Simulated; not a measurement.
# GeSb2O: a trial structure relaxed, part 3 of 3

The task: take a trial cell of GeSb2O to zero force and stress.

DFT PBE, scalar-relativistic, plane waves, PAW. Earlier steps stand in the parts before.

### Step 5. A further run, with the input changed

File input.yaml:

```yaml
crystal:
  lattice:
    - [5.1649170289, 0.0, 0.0]
    - [-2.5824585145, 4.4729493555, 0.0]
    - [0.0, 0.0, 3.9982716267]
  atoms:
    - { symbol: Ge, position: [0.0, 0.0, 0.5] }
    - { symbol: Sb, position: [0.3333333333, 0.6666666667, 0.0] }
    - { symbol: Sb, position: [0.6666666667, 0.3333333333, 0.0] }
    - { symbol: O, position: [0.0, 0.0, 0.0] }
basis:
  ecutwfc: "50 eV"
kpoints:
  mp_grid: { grid: [12, 12, 12] }
hamiltonian:
  xc: pbe
scf:
  occupations: { method: gaussian, width: 0.1 }
  max_iter: 75
output:
  forces: true
  eigenvalues: true
  stress: true
```

On the command line:

```sh
> dft run input.yaml --threads 1 --pin off --max-ram 2560MiB --backend cpu --events-out ev --progress --plain --runs-dir out
```

What it wrote (excerpt; [...] marks lines left out):

```text
Warning: basis.ecutwfc = 50 eV is below the records' recommended 420 eV, and the density's cutoff is lower with it unless basis.ecutrho_ratio is high enough to keep the records' density cutoff: compare with a run at a higher cutoff
Warning: RAYON_NUM_THREADS=1 ignored (pool sized by the plan → 1); use --threads N
[...]
Pseudopotentials: kind: paw
Pseudopotential: Ge, paw, valence charge 14, recommended cutoff 420 eV (normal), Ge.paw
Pseudopotential: Sb, paw, valence charge 15, recommended cutoff 420 eV (normal), Sb.paw
[...]
E sigma→0 (E₀):  -15339.566662 eV
Entropy (-TS):   -0.017186 eV (-4.296 meV/atom)
Fermi energy:    16.418541 eV
[...]
--- Forces (eV/Å), atoms counted from 1 ---
  atom   1  Ge     0.00000000     0.00000000     0.00000000
  atom   2  Sb    -0.00000000    -0.00000000    -0.00000000
  atom   3  Sb     0.00000000     0.00000000     0.00000000
  atom   4  O     -0.00000000     0.00000000     0.00000000
[...]
--- Stress (GPa, compression-positive) ---
     -404.230448      -0.000000       0.000000
       -0.000000    -404.230448      -0.000000
        0.000000      -0.000000    -193.136556
  P = ⅓ Tr σ = -333.8658 GPa (-3338.658 kbar)
--- Band table (eV; the first three rows and the last of 133) ---
[...]
```

Wall time 3.6 s (1 thread of Intel Xeon at 2.70GHz, shared host); peak memory 0.33 GiB.

### Step 6. Checking the result

The run converged and reported no error, with warnings (cutoff below recommended). It gives a pressure of -334 GPa, far from the sound run.

In the input, basis.ecutwfc is 50 eV. With so few plane waves the basis is incomplete by a wide margin. The potentials' recommended cutoff is 420 eV.

The way back: set basis.ecutwfc to 420.

| run | ending | energy change | pressure (GPa) | gap (eV) | force (eV/Å) | cycles | time |
| --- | --- | --- | --- | --- | --- | --- | --- |
| step 4 | converged | 0 | 0.0 | 0.00 | 0.00 | - | 2.8 min |
| altered | converged | +622.20 eV/atom | -333.9 | 0.00 | 0.00 | 12 | 3.6 s |

Changing the cutoff moves the energy by +622.20 eV/atom, and the pressure goes from 0.0 to -333.9 GPa. The lower cutoff gives the higher energy: the smaller basis describes the state less well. The log warns that the cutoff is under what these potentials recommend, so the shift is basis error.

### Step 7. Summary of results

The summary covers parts 1 to 3. Changes of volume or cell count from the first structure of part 1.

| quantity | value |
| --- | --- |
| symmetry at the end (tolerance 0.05 Å) | space group P6/mmm (No. 191) |
| conventional cell | a = 5.165 Å, b = 5.165 Å, c = 3.998 Å, α = 90.00°, β = 90.00°, γ = 120.00° |
| volume | 23.09 Å³/atom |
| energy over the elements (uncorrected; H, N, O, F and Cl as molecules) | +0.14 eV/atom |
| gap on the mesh | none (metal) |

In words: The space group P6/mmm (No. 191) is kept, and the volume per atom shrinks by 14.3 % from the first guess. The formation energy is positive, so the separate elements lie lower. No finished test with a distortion of lower symmetry is shown, so the end may be a saddle point. Spin-orbit coupling is left out for Sb.
